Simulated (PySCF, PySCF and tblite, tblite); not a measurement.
# C5H10BClO: a path driven as rotation about a bond, and NMR exchange

How fast is rotation about a bond in C5H10BClO (`BO[C@@H](C=C)[C@H](C)Cl`), and when do the exchanging lines merge?

Programs: PySCF 2.14.0 with density-fitted response routines of our own, and tblite 0.8.0. All values are computed, except where a source is named. Atoms count from 0 throughout.

### 1 The molecule as given

18 atoms, charge 0, multiplicity 1; geometry from: force field or distance geometry start.

Bonds of the start (Å): B0–H8 1.18, B0–H9 1.17, B0–O1 1.47, C2–C3 1.50, C2–C5 1.55, C2–H10 1.13, C3–C4 1.32, C3–H11 1.10, C4–H12 1.08, C4–H13 1.09, C5–C6 1.53, C5–Cl7 1.78, C5–H14 1.11, C6–H15 1.10, C6–H16 1.11, C6–H17 1.11, O1–C2 1.42.

### 2 GFN2-xTB relaxation, start minimum

What the job is given:

```
{"job": {"xc": "GFN2-xTB", "basis": "xTB", "kind": "relax"}, "charge": 0, "multiplicity": 1}
B     -0.077100     2.748000     0.357100
O     -0.530000     1.512300     1.012600
C     -0.211400     0.378400     0.221000
C      1.213800    -0.027800     0.459600
C      2.113300    -0.102200    -0.510000
C     -1.181000    -0.766900     0.602400
C     -0.966800    -2.011700    -0.262600
Cl    -2.867000    -0.224800     0.434100
H     -0.819600     3.328000    -0.356900
H      0.996700     3.171300     0.555600
H     -0.396100     0.580400    -0.873300
H      1.517100    -0.288800     1.481600
H      1.840900     0.144800    -1.530500
H      3.138200    -0.402900    -0.303700
H     -1.021200    -1.029600     1.674100
H     -1.103900    -1.770500    -1.322400
H     -1.702700    -2.793300     0.027800
H      0.048100    -2.438400    -0.104900
```

Command:

```sh
$ OMP_NUM_THREADS=1 python ens_run.py task.json out
```

This one command runs the whole study; its stages follow in the order run.

What it wrote:

```text
step      E/eV     max force
  0    -697.35025    2.522
  1    -697.50627    1.416
  2    -697.55825    0.880
  3    -697.57611    0.471
  4    -697.59194    0.299
  5    -697.59890    0.289
  6    -697.61225    0.342
  7    -697.62335    0.308
  8    -697.63387    0.295
  9    -697.64412    0.350
 10    -697.65743    0.385
 11    -697.67411    0.361
 12    -697.69309    0.339
 13    -697.71139    0.301
 14    -697.72953    0.342
 15    -697.75242    0.383
 16    -697.78195    0.544
 17    -697.81621    0.712
 18    -697.85723    0.739
 19    -697.89606    0.509
 20    -697.90818    0.648
 21    -697.96122    0.658
 22    -698.00623    0.637
 23    -698.07142    0.583
 24    -698.12963    0.541
 25    -698.18763    0.704
 26    -698.24876    0.892
 27    -698.30593    0.699
 28    -698.35610    0.474
 29    -698.37557    0.348
 30    -698.40162    0.328
 31    -698.41779    0.345
 32    -698.43616    0.374
 33    -698.45430    0.368
 34    -698.46800    0.323
 35    -698.47772    0.272
 36    -698.48730    0.305
 37    -698.49796    0.242
 38    -698.50665    0.180
 39    -698.51155    0.167
 40    -698.51582    0.186
 41    -698.51972    0.184
 42    -698.52251    0.148
 43    -698.52435    0.091
 44    -698.52570    0.087
 45    -698.52734    0.097
 46    -698.52849    0.104
 47    -698.52932    0.070
 48    -698.52987    0.050
 49    -698.53046    0.063
 50    -698.53104    0.061
 51    -698.53151    0.055
 52    -698.53185    0.039
 53    -698.53216    0.044
 54    -698.53248    0.041
 55    -698.53279    0.040
 56    -698.53307    0.038
 57    -698.53330    0.030
 58    -698.53348    0.025
 59    -698.53362    0.025
 60    -698.53375    0.031
 61    -698.53393    0.037
 62    -698.53420    0.043
 63    -698.53452    0.044
 64    -698.53483    0.043
 65    -698.53509    0.044
 66    -698.53536    0.045
 67    -698.53564    0.040
 68    -698.53587    0.031
 69    -698.53604    0.037
 70    -698.53620    0.037
 71    -698.53636    0.029
 72    -698.53654    0.032
 73    -698.53669    0.024
 74    -698.53679    0.025
 75    -698.53693    0.025
 76    -698.53710    0.031
 77    -698.53731    0.036
 78    -698.53754    0.040
 79    -698.53783    0.042
 80    -698.53817    0.045
 81    -698.53851    0.044
 82    -698.53876    0.035
 83    -698.53894    0.028
 84    -698.53908    0.023
 85    -698.53921    0.022
 86    -698.53931    0.023
 87    -698.53939    0.022
 88    -698.53947    0.020
 89    -698.53956    0.019
 90    -698.53967    0.021
 91    -698.53977    0.023
 92    -698.53984    0.021
 93    -698.53990    0.022
 94    -698.53997    0.024
 95    -698.54008    0.030
 96    -698.54026    0.040
 97    -698.54050    0.038
 98    -698.54076    0.036
 99    -698.54098    0.034
100    -698.54121    0.041
101    -698.54150    0.049
102    -698.54188    0.058
103    -698.54227    0.063
104    -698.54257    0.034
105    -698.54274    0.043
106    -698.54288    0.038
107    -698.54297    0.029
108    -698.54307    0.015
109    -698.54310    0.017
110    -698.54313    0.015
111    -698.54316    0.015
112    -698.54318    0.011
113    -698.54319    0.008
114    -698.54320    0.007
115    -698.54321    0.006
116    -698.54322    0.008
117    -698.54323    0.009
118    -698.54324    0.006
119    -698.54324    0.005
120    -698.54325    0.006
121    -698.54326    0.007
122    -698.54327    0.008
123    -698.54328    0.006
124    -698.54328    0.006
125    -698.54329    0.007
126    -698.54330    0.007
127    -698.54330    0.007
128    -698.54331    0.005
129    -698.54331    0.006
130    -698.54332    0.006
131    -698.54332    0.005
132    -698.54332    0.003
```

Relaxing gained 1.193 eV and moved the atoms by 0.54 Å on average (rms).

### 3 Relaxed scan, rotation

What the job is given:

```
{"job": {"xc": "GFN2-xTB", "basis": "xTB", "coordinate": [["t", [8, 0, 1, 2], 0.5], ["t", [9, 0, 1, 2], 0.5]], "kind": "drive"}, "charge": 0, "multiplicity": 1}
B     -0.478145     2.736374     0.566161
O     -0.038149     1.554710     0.966370
C      0.041501     0.411938     0.140698
C      1.410179    -0.191445     0.296324
C      2.217673    -0.461156    -0.711051
C     -1.037610    -0.588266     0.590780
C     -0.990752    -1.895172    -0.177560
Cl    -2.640239     0.178425     0.354107
H     -0.795028     2.950357    -0.551115
H     -0.515225     3.560408     1.397300
H     -0.138980     0.683031    -0.909643
H      1.707516    -0.365089     1.320866
H      1.931694    -0.276683    -1.733502
H      3.195693    -0.883487    -0.556894
H     -0.943876    -0.755310     1.666933
H     -1.089033    -1.711531    -1.244707
H     -1.802758    -2.544158     0.139624
H     -0.043220    -2.396627     0.006992
```

What it wrote:

```text
point  coordinate     E/eV
  0    101.500     -698.50599
  1    115.900     -698.39803
  2    130.500     -698.23040
  3    145.600     -698.04171
  4    162.100     -697.90547
  5    177.200     -697.90938
  6    192.200     -697.91531
  7    208.400     -697.99665
  8    223.700     -698.16398
  9    238.400     -698.32379
 10    253.000     -698.44611
 11    267.300     -698.49640
```

The highest point is number 4, 13.8 kcal/mol above the first.

### 4 Nudged elastic band, leg 1

Changed since step 3:

```diff
@@ -1,2 +1,2 @@
-{"job": {"xc": "GFN2-xTB", "basis": "xTB", "coordinate": [["t", [8, 0, 1, 2], 0.5], ["t", [9, 0, 1, 2], 0.5]], "kind": "drive"}, "charge": 0, "multiplicity": 1}
+{"job": {"xc": "GFN2-xTB", "basis": "xTB", "kind": "neb"}, "charge": 0, "multiplicity": 1}
 B     -0.478145     2.736374     0.566161
```

What it wrote:

```text
image   E - E0 / eV
  0       0.0000
  1       0.1147
  2       0.6162
  3       0.2067
  4       0.0624
  5       0.0595
  6       0.0436
```

The run did not converge, so its numbers are no properties of the molecule.

### 5 Saddle search, leg 1

What the job is given:

```
{"job": {"xc": "GFN2-xTB", "basis": "xTB", "kind": "saddle"}, "charge": 0, "multiplicity": 1}
B     -0.332546     2.861544     0.630595
O     -0.283774     1.612033     0.286936
C     -0.087593     0.347492    -0.227904
C      1.317232    -0.106433     0.089301
C      2.227850    -0.380131    -0.824785
C     -1.111213    -0.618714     0.398052
C     -0.965874    -2.038313    -0.115213
Cl    -2.752556    -0.013593     0.009490
H     -0.885460     3.659136    -0.056762
H      0.147023     3.202170     1.663644
H     -0.241754     0.356499    -1.322933
H      1.548295    -0.139537     1.144895
H      2.007133    -0.329609    -1.878486
H      3.230300    -0.671287    -0.560710
H     -1.027501    -0.578391     1.487385
H     -1.088375    -2.062688    -1.195220
H     -1.721154    -2.676756     0.335312
H      0.019968    -2.423422     0.136402
```

What it wrote:

```text
step      E/eV     max force
  0    -697.90547   0.2496
  1    -697.90731   0.1953
  2    -697.90829   0.1768
  3    -697.90965   0.1626
  4    -697.91074   0.2620
  5    -697.91250   0.2046
  6    -697.91513   0.0486
  7    -697.91566   0.1533
  8    -697.91571   0.0385
  9    -697.91637   0.0652
 10    -697.91699   0.0765
 11    -697.91774   0.0528
 12    -697.91829   0.0891
 13    -697.91880   0.0289
 14    -697.91762   0.1940
 15    -697.91899   0.0285
 16    -697.91930   0.0073
 17    -697.91949   0.0397
 18    -697.91942   0.0041
 19    -697.91954   0.0143
 20    -697.91963   0.0178
 21    -697.91970   0.0135
 22    -697.91976   0.0213
 23    -697.91978   0.0037
lowest wavenumbers (cm-1): -367.0 37.9 55.8 65.6 83.7 170.4
```

Point group C1; 1 imaginary mode, 367i cm⁻¹, carried by O1, B0, H8, H9. Steps downhill from it reached both ends.

At the saddle the angle B0–O1–C2 (173°) is nearly straight.

### 6 Shieldings, start: PBE0/pcSseg-1

What the job is given:

```
{"job": {"kind": "nmr", "xc": "PBE0", "basis": "pcSseg-1", "pop": false}, "charge": 0, "multiplicity": 1}
B     -0.478145     2.736374     0.566161
O     -0.038149     1.554710     0.966370
C      0.041501     0.411938     0.140698
C      1.410179    -0.191445     0.296324
C      2.217673    -0.461156    -0.711051
C     -1.037610    -0.588266     0.590780
C     -0.990752    -1.895172    -0.177560
Cl    -2.640239     0.178425     0.354107
H     -0.795028     2.950357    -0.551115
H     -0.515225     3.560408     1.397300
H     -0.138980     0.683031    -0.909643
H      1.707516    -0.365089     1.320866
H      1.931694    -0.276683    -1.733502
H      3.195693    -0.883487    -0.556894
H     -0.943876    -0.755310     1.666933
H     -1.089033    -1.711531    -1.244707
H     -1.802758    -2.544158     0.139624
H     -0.043220    -2.396627     0.006992
```

What it wrote:

```text
coarse grid: 15432 points
cycle   1  E = -756.1268760907  dE =  8.882e-01  |g| = 6.192e-01  |ddm| = 3.658e+00
cycle   2  E = -756.0555665093  dE =  7.131e-02  |g| = 8.948e-01  |ddm| = 1.196e+00
cycle   3  E = -756.2034979936  dE = -1.479e-01  |g| = 1.187e-01  |ddm| = 7.589e-01
cycle   4  E = -756.2061323691  dE = -2.634e-03  |g| = 3.542e-02  |ddm| = 1.093e-01
cycle   5  E = -756.2063714443  dE = -2.391e-04  |g| = 1.275e-02  |ddm| = 3.847e-02
cycle   6  E = -756.2064088556  dE = -3.741e-05  |g| = 4.292e-03  |ddm| = 1.530e-02
cycle   7  E = -756.2064132626  dE = -4.407e-06  |g| = 1.136e-03  |ddm| = 4.518e-03
final grid: 143928 points
cycle   8  E = -756.2646852922  dE = -4.959e-05  |g| = 1.173e-02  |ddm| = 3.846e-02
cycle   9  E = -756.2646575680  dE =  2.772e-05  |g| = 1.702e-02  |ddm| = 1.944e-02
cycle  10  E = -756.2647126378  dE = -5.507e-05  |g| = 1.825e-03  |ddm| = 1.242e-02
cycle  11  E = -756.2647133153  dE = -6.775e-07  |g| = 2.918e-04  |ddm| = 1.727e-03
cycle  12  E = -756.2647133327  dE = -1.738e-08  |g| = 8.755e-05  |ddm| = 3.566e-04
cycle  13  E = -756.2647133343  dE = -1.558e-09  |g| = 4.084e-05  |ddm| = 1.226e-04
cycle  14  E = -756.2647133346  dE = -3.679e-10  |g| = 1.058e-05  |ddm| = 4.482e-05
converged SCF energy = -756.2647133346

GIAO shielding tensors (ppm)
atom      isotropic    diamagn.    paramagn.     s11        s22        s33       span
  0 B       55.633     195.118    -139.485     20.592     46.085    100.222     79.630
  1 O       89.927     395.230    -305.303    -86.535     53.637    302.681    389.217
  2 C       88.359     245.322    -156.963     75.958     78.662    110.457     34.499
  3 C       39.925     255.453    -215.529    -79.297     49.297    149.775    229.072
  4 C       60.061     254.403    -194.342    -53.306     70.270    163.220    216.526
  5 C      120.955     247.247    -126.292     92.856    123.007    147.004     54.148
  6 C      162.744     247.727     -84.984    145.444    161.361    181.426     35.982
  7 Cl     795.014    1147.779    -352.765    652.666    672.450   1059.926    407.260
  8 H       26.488      31.155      -4.667     24.138     26.096     29.231      5.093
  9 H       26.780      30.106      -3.325     25.747     25.965     28.629      2.882
 10 H       27.684      33.233      -5.548     25.763     26.955     30.334      4.571
 11 H       25.432      31.472      -6.040     22.862     25.015     28.419      5.557
 12 H       26.069      31.860      -5.790     22.108     25.355     30.746      8.638
 13 H       26.089      28.623      -2.534     23.238     25.207     29.822      6.584
 14 H       27.824      31.016      -3.192     24.211     26.484     32.777      8.566
 15 H       30.540      30.277       0.263     27.576     28.400     35.644      8.069
 16 H       30.057      28.584       1.473     25.408     28.130     36.632     11.223
 17 H       30.230      29.999       0.231     24.590     29.616     36.485     11.895
```

It took 22 s on 1 thread of Arm Neoverse V2, shared host; peak memory 0.88 GiB.

Key values: HOMO -8.12 eV, LUMO -0.51 eV; dipole 3.28 D.

(Continued in part 2 of 2.)
